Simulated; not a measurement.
**LaC (rocksalt): the equilibrium volume**

Aim: the volume at which the pressure of LaC (rocksalt) vanishes. This structure was made by substitution into a known type, so it needn't be the compound's stable form.

Program: an electronic-structure code. Level of theory: DFT PBEsol, scalar-relativistic, plane waves, PAW. These are calculated values, not measurements.

## 1. The starting structure

It takes space group Fm-3m (No. 225, cubic). The conventional cell has a = 5.295 Å, b = 5.295 Å, c = 5.295 Å, α = 90.00°, β = 90.00°, γ = 90.00°. Around La (site symmetry m-3m) lie 6 C at 2.65 Å. C (site symmetry m-3m) has 6 La at 2.65 Å as nearest neighbours.

Structure file:

```cif
data_structure
_symmetry_space_group_name_H-M 'Fm-3m'
_symmetry_Int_Tables_number 225
_cell_length_a 5.2948
_cell_length_b 5.2948
_cell_length_c 5.2948
_cell_angle_alpha 90.000
_cell_angle_beta 90.000
_cell_angle_gamma 90.000
_cell_volume 148.44
loop_
_atom_site_label
_atom_site_type_symbol
_atom_site_symmetry_multiplicity
_atom_site_Wyckoff_symbol
_atom_site_fract_x
_atom_site_fract_y
_atom_site_fract_z
_atom_site_occupancy
La1 La 4 b 0.50000 0.00000 0.00000 1
C1 C 4 a 0.00000 0.00000 0.00000 1
```

## 2. At the starting volume

Input file input.yaml:

```yaml
crystal:
  lattice:
    - [0.0, 2.6473950367, 2.6473950367]
    - [2.6473950367, 0.0, 2.6473950367]
    - [2.6473950367, 2.6473950367, 0.0]
  atoms:
    - { symbol: La, position: [0.5, 0.5, 0.5] }
    - { symbol: C, position: [0.0, 0.0, 0.0] }
basis:
  ecutwfc: 420
  ecutrho_ratio: 4
kpoints:
  mp_grid: { grid: [12, 12, 12] }
hamiltonian:
  xc: pbesol
scf:
  occupations: { method: gaussian, width: 0.05 }
output:
  forces: true
  stress: true
  eigenvalues: true
```

On the command line:

```sh
$ dft run input.yaml --threads 4 --pin off --max-ram 8192MiB --backend cpu --events-out ev --progress --plain --runs-dir out
```

Standard output:

```text
Warning: RAYON_NUM_THREADS=4 ignored (pool sized by the plan → 4); use --threads N
Engine: dft, aarch64-unknown-linux-gnu
Pseudopotentials: kind: paw
Pseudopotential: La, paw, valence charge 11, recommended cutoff 420 eV (normal), La.paw
Pseudopotential: C, paw, valence charge 4, recommended cutoff 420 eV (normal), C.paw
Functional definition: PBEsol
  exchange = pbesol_x
  correlation = pbesol_c
Crystal: 2 atoms, lattice volume = 37.110 Å³
Basis set: ecut = 420 eV, 725 PW (Γ), exchange–correlation on 54×54×54 points (8 copies of the dense FFT grid, shifted against one another)
Bands: 12, of which v1, the nominal top of the filled ones, is band 8 counted from 1 (7 counted from 0)
Symmetry: 48 space group operations
Space group: Fm-3m (ITA 225), of the structure as read, at distance tolerance 3.3e-5 Å
k-points: 72 of 1728
Non-local potential: La, projectors of the file, l = 0: 3, l = 1: 2, l = 2: 2, l = 3: 3
Non-local potential: C, projectors of the file, l = 0: 2, l = 1: 2, l = 2: 1
PAW form: soft (Blöchl's): semilocal exchange-correlation on the pseudo side does not see the compensation charge
PAW frozen core: La, regenerated for the run's functional, and the local potential with it (the file was generated under x = pbe(κ = 0.804, μ = 0.2195149727645171), c = pbe(β = 0.06672455060314922))
PAW frozen core: C, regenerated for the run's functional, and the local potential with it (the file was generated under x = pbe(κ = 0.804, μ = 0.2195149727645171), c = pbe(β = 0.06672455060314922))
PAW one-centre angular grid: La, 590 points (default); XC on 64 Gauss nodes
PAW one-centre angular grid: C, 110 points (default); XC on 64 Gauss nodes
Initial density: superposition of atomic densities (neutral atoms: chi_scale 0, normalization atom), corrected by the library's trained network
Initial wavefunctions: pseudopotential atomic-orbital guess
Functional: x = pbesol(κ = 0.804, μ = 0.12345679012345678), c = pbesol(β = 0.046)
SCF iter   1: F=—  HF=-6407.170170 eV  |F-HF|=—  |Δ(HF+E_count)|=         —  Δρ=1.02e-2  dr2=5.27e-2  ethr=1.77e-3  ⟨swp⟩=4.0  Hψ=4079  notcnv=0
preconditioner: auto → none  [metal: Δε(μ)=0.021 eV  Ē_g=11.366 eV  σ=0.050 eV  W_gap=0.23  n_scr=8 (ndim 8)  ℏωp=22.0 eV  f_vac=0.000  D(μ)=2.97/eV (n_scr^D=26)  sad-step TF]
SCF iter   2: F=—  HF=-6407.158213 eV  |F-HF|=—  |Δ(HF+E_count)|=   1.20e-2  Δρ=2.19e-3  dr2=2.17e-3  ethr=3.51e-4  ⟨swp⟩=2.2  Hψ=1784  notcnv=0
SCF iter   3: F=—  HF=-6407.157601 eV  |F-HF|=—  |Δ(HF+E_count)|=   6.12e-4  Δρ=8.96e-4  dr2=3.46e-4  ethr=1.44e-5  ⟨swp⟩=2.5  Hψ=1675  notcnv=0  defer=1
SCF iter   4: F=—  HF=-6407.157558 eV  |F-HF|=—  |Δ(HF+E_count)|=   4.31e-5  Δρ=2.79e-4  dr2=1.62e-5  ethr=2.30e-6  ⟨swp⟩=2.0  Hψ=1036  notcnv=0  defer=1
SCF iter   5: F=—  HF=-6407.157564 eV  |F-HF|=—  |Δ(HF+E_count)|=   6.68e-6  Δρ=1.49e-5  dr2=9.45e-8  ethr=1.08e-7  ⟨swp⟩=2.0  Hψ=1063  notcnv=0  defer=1
SCF iter   6: F=-6407.157564 eV  HF=-6407.157564 eV  |F-HF|=2.27e-9  |Δ(HF+E_count)|=   1.44e-8  Δρ=4.14e-6  dr2=2.14e-9  ethr=6.30e-10  ⟨swp⟩=3.7  Hψ=3426  notcnv=0
SCF 1 converged in 6 iterations: F = -6407.157564 eV  dr2 = 2.14e-9
SCF converged after 6 iterations
Free energy (F): -6407.157564 eV
Harris-Foulkes:  -6407.157564 eV  (|F-HF|=2.27e-9)
Internal energy: -6407.152972 eV  (E = F + TS)
E sigma→0 (E₀):  -6407.155268 eV
Entropy (-TS):   -0.004593 eV (-2.296 meV/atom)
Fermi energy:    11.643264 eV
--- Per-component energies (eV) ---
  E_band       = 4.721616
  E_kinetic    = 278.780284
  E_local      = -312.107901  (includes V_loc(G=0)·N_el)
  E_nonlocal   = 124.351899
  E_hartree    = 95.441584
  E_xc         = -186.329079
  E_vxc        = -206.930448  (∫ρ·V_xc dr)
  E_paw        = -5422.958929  (= ΣΔE_a)
  E_vpaw       = -70.255140  (= ΣTr[D̂ρ^β])
  E_aug_tail   = 0.000004  (compensation charges beyond the density's cutoff)
  E_ewald      = -984.521443
  E_core_change = 0.190610  (= ΣΔE_core)
  E_smearing   = -0.004593  (= −TS)
  E_closure    = 0.000000  (closes the sum)
  Σ components = -6407.157564   (vs F -6407.157564, Δ=0.00e0)
--- Forces (eV/Å), atoms counted from 1 ---
  atom   1  La     0.00000000    -0.00000000     0.00000000
  atom   2  C     -0.00000000     0.00000000     0.00000000
  max |Σ_I F_I| component: 4.44e-30 eV/Å
--- Stress (GPa, compression-positive) ---
        2.830914       0.000000      -0.000000
       -0.000000       2.830914      -0.000000
        0.000000      -0.000000       2.830914
  P = ⅓ Tr σ = 2.8309 GPa (28.309 kbar)
--- Band table (eV; the first three rows and the last of 72) ---
  k-point 0: bands = ["-19.3028", "-2.3497", "-2.3497", "-2.3497", "2.8817", "12.0597", "12.0597", "12.0597", "14.3461", "14.3461", "14.3461", "14.8055"]
  k-point 1: bands = ["-19.2873", "-2.5298", "-2.3594", "-2.3594", "3.0796", "11.7588", "11.8561", "11.8561", "14.1090", "14.4517", "14.4517", "15.1509"]
  k-point 2: bands = ["-19.2447", "-2.9698", "-2.3856", "-2.3856", "3.5702", "11.0466", "11.3861", "11.3861", "13.9828", "14.7150", "14.7150", "15.5446"]
  k-point 71: bands = ["-18.9853", "-3.4521", "-3.4521", "-3.1547", "3.7389", "10.3260", "11.8606", "11.8606", "14.4404", "14.4404", "15.6091", "15.6091"]
```

It took 0.75 s on 4 threads of Arm Neoverse V1, shared host; peak memory 0.35 GiB.

In short: volume 18.555 Å³/atom, pressure 2.83 GPa, no gap.

## 3. Stepping to 18.905 Å³/atom

input.yaml, as its differences from that of step 2:

```diff
@@ -2,5 +2,5 @@
   lattice:
-    - [0.0, 2.6473950367, 2.6473950367]
-    - [2.6473950367, 0.0, 2.6473950367]
-    - [2.6473950367, 2.6473950367, 0.0]
+    - [0.0, 2.6639459012, 2.6639459012]
+    - [2.6639459012, 0.0, 2.6639459012]
+    - [2.6639459012, 2.6639459012, 0.0]
   atoms:
```

On the command line:

```sh
$ dft run input.yaml --threads 4 --pin off --max-ram 8192MiB --backend cpu --events-out ev --progress --plain --runs-dir out
```

Standard output:

```text
Warning: RAYON_NUM_THREADS=4 ignored (pool sized by the plan → 4); use --threads N
[... 7 set-up lines as earlier in the session ...]
Crystal: 2 atoms, lattice volume = 37.810 Å³
Basis set: ecut = 420 eV, 725 PW (Γ), exchange–correlation on 54×54×54 points (8 copies of the dense FFT grid, shifted against one another)
Bands: 12, of which v1, the nominal top of the filled ones, is band 8 counted from 1 (7 counted from 0)
[... 1 set-up line as earlier in the session ...]
Space group: Fm-3m (ITA 225), of the structure as read, at distance tolerance 3.4e-5 Å
k-points: 72 of 1728
[... 10 set-up lines as earlier in the session ...]
SCF iter   1: F=—  HF=-6407.179382 eV  |F-HF|=—  |Δ(HF+E_count)|=         —  Δρ=1.05e-2  dr2=5.85e-2  ethr=1.77e-3  ⟨swp⟩=3.9  Hψ=4103  notcnv=0
preconditioner: auto → none  [metal: Δε(μ)=0.018 eV  Ē_g=11.317 eV  σ=0.050 eV  W_gap=0.20  n_scr=8 (ndim 8)  ℏωp=21.8 eV  f_vac=0.000  D(μ)=3.36/eV (n_scr^D=50)  sad-step TF]
SCF iter   2: F=—  HF=-6407.166526 eV  |F-HF|=—  |Δ(HF+E_count)|=   1.29e-2  Δρ=2.05e-3  dr2=1.90e-3  ethr=3.90e-4  ⟨swp⟩=2.1  Hψ=1635  notcnv=0
SCF iter   3: F=—  HF=-6407.166014 eV  |F-HF|=—  |Δ(HF+E_count)|=   5.12e-4  Δρ=7.29e-4  dr2=1.23e-4  ethr=1.27e-5  ⟨swp⟩=2.4  Hψ=1687  notcnv=0  defer=1
SCF iter   4: F=—  HF=-6407.166024 eV  |F-HF|=—  |Δ(HF+E_count)|=   9.82e-6  Δρ=2.02e-4  dr2=8.65e-6  ethr=8.22e-7  ⟨swp⟩=1.0  Hψ=845  notcnv=0  defer=1
SCF iter   5: F=—  HF=-6407.166030 eV  |F-HF|=—  |Δ(HF+E_count)|=   5.98e-6  Δρ=8.82e-6  dr2=1.74e-8  ethr=5.77e-8  ⟨swp⟩=2.4  Hψ=1080  notcnv=0  defer=1
SCF iter   6: F=-6407.166030 eV  HF=-6407.166030 eV  |F-HF|=1.07e-9  |Δ(HF+E_count)|=   1.66e-8  Δρ=1.47e-6  dr2=1.33e-9  ethr=1.16e-10  ⟨swp⟩=3.3  Hψ=3196  notcnv=0
SCF 1 converged in 6 iterations: F = -6407.166030 eV  dr2 = 1.33e-9
SCF converged after 6 iterations
Free energy (F): -6407.166030 eV
Harris-Foulkes:  -6407.166030 eV  (|F-HF|=1.07e-9)
Internal energy: -6407.160968 eV  (E = F + TS)
E sigma→0 (E₀):  -6407.163499 eV
Entropy (-TS):   -0.005062 eV (-2.531 meV/atom)
Fermi energy:    11.372394 eV
--- Per-component energies (eV) ---
  E_band       = 0.555392
  E_kinetic    = 277.900761
  E_local      = -319.516476  (includes V_loc(G=0)·N_el)
  E_nonlocal   = 124.272069
  E_hartree    = 97.311790
  E_xc         = -185.987338
  E_vxc        = -206.477492  (∫ρ·V_xc dr)
  E_paw        = -5422.927691  (= ΣΔE_a)
  E_vpaw       = -70.247109  (= ΣTr[D̂ρ^β])
  E_aug_tail   = 0.000004  (compensation charges beyond the density's cutoff)
  E_ewald      = -978.404697
  E_core_change = 0.190610  (= ΣΔE_core)
  E_smearing   = -0.005062  (= −TS)
  E_closure    = 0.000000  (closes the sum)
  Σ components = -6407.166030   (vs F -6407.166030, Δ=0.00e0)
--- Forces (eV/Å), atoms counted from 1 ---
  atom   1  La     0.00000000     0.00000000    -0.00000000
  atom   2  C     -0.00000000     0.00000000     0.00000000
  max |Σ_I F_I| component: 8.32e-30 eV/Å
--- Stress (GPa, compression-positive) ---
        1.069097       0.000000      -0.000000
       -0.000000       1.069097       0.000000
       -0.000000       0.000000       1.069097
  P = ⅓ Tr σ = 1.0691 GPa (10.691 kbar)
--- Band table (eV; the first three rows and the last of 72) ---
  k-point 0: bands = ["-19.6069", "-2.6858", "-2.6858", "-2.6858", "2.6407", "11.8124", "11.8124", "11.8124", "14.0729", "14.0729", "14.0729", "14.5077"]
  k-point 1: bands = ["-19.5926", "-2.8535", "-2.6951", "-2.6951", "2.8281", "11.5115", "11.6130", "11.6130", "13.8396", "14.1754", "14.1754", "14.8429"]
  k-point 2: bands = ["-19.5531", "-3.2664", "-2.7201", "-2.7201", "3.2970", "10.8022", "11.1523", "11.1523", "13.7143", "14.4297", "14.4297", "15.2194"]
  k-point 71: bands = ["-19.3137", "-3.7262", "-3.7262", "-3.4394", "3.4862", "10.1011", "11.5571", "11.5571", "14.1577", "14.1577", "15.2760", "15.2760"]
```

Wall time 0.75 s (4 threads of Arm Neoverse V1, shared host); peak memory 0.35 GiB.

This gives: volume 18.905 Å³/atom, pressure 1.07 GPa, a metal on this mesh.

## 4. Volume 19.136 Å³/atom

input.yaml, as its differences from that of step 3:

```diff
@@ -2,5 +2,5 @@
   lattice:
-    - [0.0, 2.6639459012, 2.6639459012]
-    - [2.6639459012, 0.0, 2.6639459012]
-    - [2.6639459012, 2.6639459012, 0.0]
+    - [0.0, 2.6747687008, 2.6747687008]
+    - [2.6747687008, 0.0, 2.6747687008]
+    - [2.6747687008, 2.6747687008, 0.0]
   atoms:
```

On the command line:

```sh
$ dft run input.yaml --threads 4 --pin off --max-ram 8192MiB --backend cpu --events-out ev --progress --plain --runs-dir out
```

Standard output:

```text
Warning: RAYON_NUM_THREADS=4 ignored (pool sized by the plan → 4); use --threads N
[... 7 set-up lines as earlier in the session ...]
Crystal: 2 atoms, lattice volume = 38.273 Å³
Basis set: ecut = 420 eV, 725 PW (Γ), exchange–correlation on 54×54×54 points (8 copies of the dense FFT grid, shifted against one another)
Bands: 12, of which v1, the nominal top of the filled ones, is band 8 counted from 1 (7 counted from 0)
[... 2 set-up lines as earlier in the session ...]
k-points: 72 of 1728
[... 10 set-up lines as earlier in the session ...]
SCF iter   1: F=—  HF=-6407.181368 eV  |F-HF|=—  |Δ(HF+E_count)|=         —  Δρ=1.06e-2  dr2=6.19e-2  ethr=1.77e-3  ⟨swp⟩=3.8  Hψ=4083  notcnv=0
preconditioner: auto → none  [metal: Δε(μ)=0.024 eV  Ē_g=11.290 eV  σ=0.050 eV  W_gap=0.26  n_scr=8 (ndim 8)  ℏωp=21.6 eV  f_vac=0.000  D(μ)=3.62/eV (n_scr^D=58)  sad-step TF]
SCF iter   2: F=—  HF=-6407.167994 eV  |F-HF|=—  |Δ(HF+E_count)|=   1.34e-2  Δρ=1.95e-3  dr2=1.72e-3  ethr=4.13e-4  ⟨swp⟩=2.1  Hψ=1634  notcnv=0
SCF iter   3: F=—  HF=-6407.167544 eV  |F-HF|=—  |Δ(HF+E_count)|=   4.50e-4  Δρ=7.32e-4  dr2=1.28e-4  ethr=1.14e-5  ⟨swp⟩=2.2  Hψ=1687  notcnv=0  defer=11
SCF iter   4: F=—  HF=-6407.167557 eV  |F-HF|=—  |Δ(HF+E_count)|=   1.23e-5  Δρ=2.02e-4  dr2=8.77e-6  ethr=8.52e-7  ⟨swp⟩=1.0  Hψ=845  notcnv=0  defer=11
SCF iter   5: F=—  HF=-6407.167563 eV  |F-HF|=—  |Δ(HF+E_count)|=   6.03e-6  Δρ=9.00e-6  dr2=1.94e-8  ethr=5.85e-8  ⟨swp⟩=2.6  Hψ=1091  notcnv=0  defer=11
SCF iter   6: F=-6407.167563 eV  HF=-6407.167563 eV  |F-HF|=1.02e-9  |Δ(HF+E_count)|=   1.72e-8  Δρ=1.48e-6  dr2=1.28e-9  ethr=1.29e-10  ⟨swp⟩=3.3  Hψ=3162  notcnv=0
SCF 1 converged in 6 iterations: F = -6407.167563 eV  dr2 = 1.28e-9
SCF converged after 6 iterations
Free energy (F): -6407.167563 eV
Harris-Foulkes:  -6407.167563 eV  (|F-HF|=1.02e-9)
Internal energy: -6407.162413 eV  (E = F + TS)
E sigma→0 (E₀):  -6407.164988 eV
Entropy (-TS):   -0.005150 eV (-2.575 meV/atom)
Fermi energy:    11.199064 eV
--- Per-component energies (eV) ---
  E_band       = -2.121426
  E_kinetic    = 277.344305
  E_local      = -324.335882  (includes V_loc(G=0)·N_el)
  E_nonlocal   = 124.224202
  E_hartree    = 98.539461
  E_xc         = -185.769498
  E_vxc        = -206.188435  (∫ρ·V_xc dr)
  E_paw        = -5422.909794  (= ΣΔE_a)
  E_vpaw       = -70.244557  (= ΣTr[D̂ρ^β])
  E_aug_tail   = 0.000005  (compensation charges beyond the density's cutoff)
  E_ewald      = -974.445821
  E_core_change = 0.190610  (= ΣΔE_core)
  E_smearing   = -0.005150  (= −TS)
  E_closure    = -0.000000  (closes the sum)
  Σ components = -6407.167563   (vs F -6407.167563, Δ=0.00e0)
--- Forces (eV/Å), atoms counted from 1 ---
  atom   1  La     0.00000000    -0.00000000    -0.00000000
  atom   2  C     -0.00000000     0.00000000     0.00000000
  max |Σ_I F_I| component: 6.31e-30 eV/Å
--- Stress (GPa, compression-positive) ---
        0.018005       0.000000       0.000000
       -0.000000       0.018005      -0.000000
       -0.000000       0.000000       0.018005
  P = ⅓ Tr σ = 0.0180 GPa (0.180 kbar)
--- Band table (eV; the first three rows and the last of 72) ---
  k-point 0: bands = ["-19.8038", "-2.9022", "-2.9022", "-2.9022", "2.4881", "11.6544", "11.6544", "11.6544", "13.8971", "13.8971", "13.8971", "14.3156"]
  k-point 1: bands = ["-19.7902", "-3.0623", "-2.9112", "-2.9112", "2.6690", "11.3536", "11.4577", "11.4577", "13.6660", "13.9976", "13.9976", "14.6444"]
  k-point 2: bands = ["-19.7526", "-3.4581", "-2.9355", "-2.9355", "3.1242", "10.6459", "11.0029", "11.0029", "13.5413", "14.2459", "14.2459", "15.0100"]
  k-point 71: bands = ["-19.5255", "-3.9038", "-3.9038", "-3.6239", "3.3260", "9.9577", "11.3640", "11.3640", "13.9758", "13.9758", "15.0617", "15.0617"]
```

Wall time 0.76 s (4 threads of Arm Neoverse V1, shared host); peak memory 0.35 GiB.

Read off: volume 19.136 Å³/atom, pressure 0.02 GPa, a metal on this mesh.

## 5. The volume search in one table

| step | level | mesh | relaxed | volume (Å³/atom) | pressure (GPa) |
| --- | --- | --- | --- | --- | --- |
| 2 | PBEsol | 12×12×12 | nothing | 18.555 | 2.83 |
| 3 | PBEsol | 12×12×12 | nothing | 18.905 | 1.07 |
| 4 | PBEsol | 12×12×12 | nothing | 19.136 | 0.02 |

The cell before and after:

| cell as typed | before | after | change |
| --- | --- | --- | --- |
| a (Å) | 3.744 | 3.783 | +1.0 % |
| b (Å) | 3.744 | 3.783 | +1.0 % |
| c (Å) | 3.744 | 3.783 | +1.0 % |
| volume (Å³/atom) | 18.555 | 19.136 | +3.1 % |
| shortest distance (Å) | 2.647 | 2.675 | +1.0 % |
| space group | Fm-3m | Fm-3m | same |

## 6. What came out

```
         quantity                                                                      value
           volume                                                             19.136 Å³/atom
         pressure                                                                   0.02 GPa
conventional cell  a = 5.350 Å, b = 5.350 Å, c = 5.350 Å, α = 90.00°, β = 90.00°, γ = 90.00°
  gap on the mesh                                                               none (metal)
```

**Reading.** Over the 3 runs shown the cell moved from 18.55 to 19.14 Å³/atom, a change of +3.1 %, where the pressure is zero within 0.02 GPa.
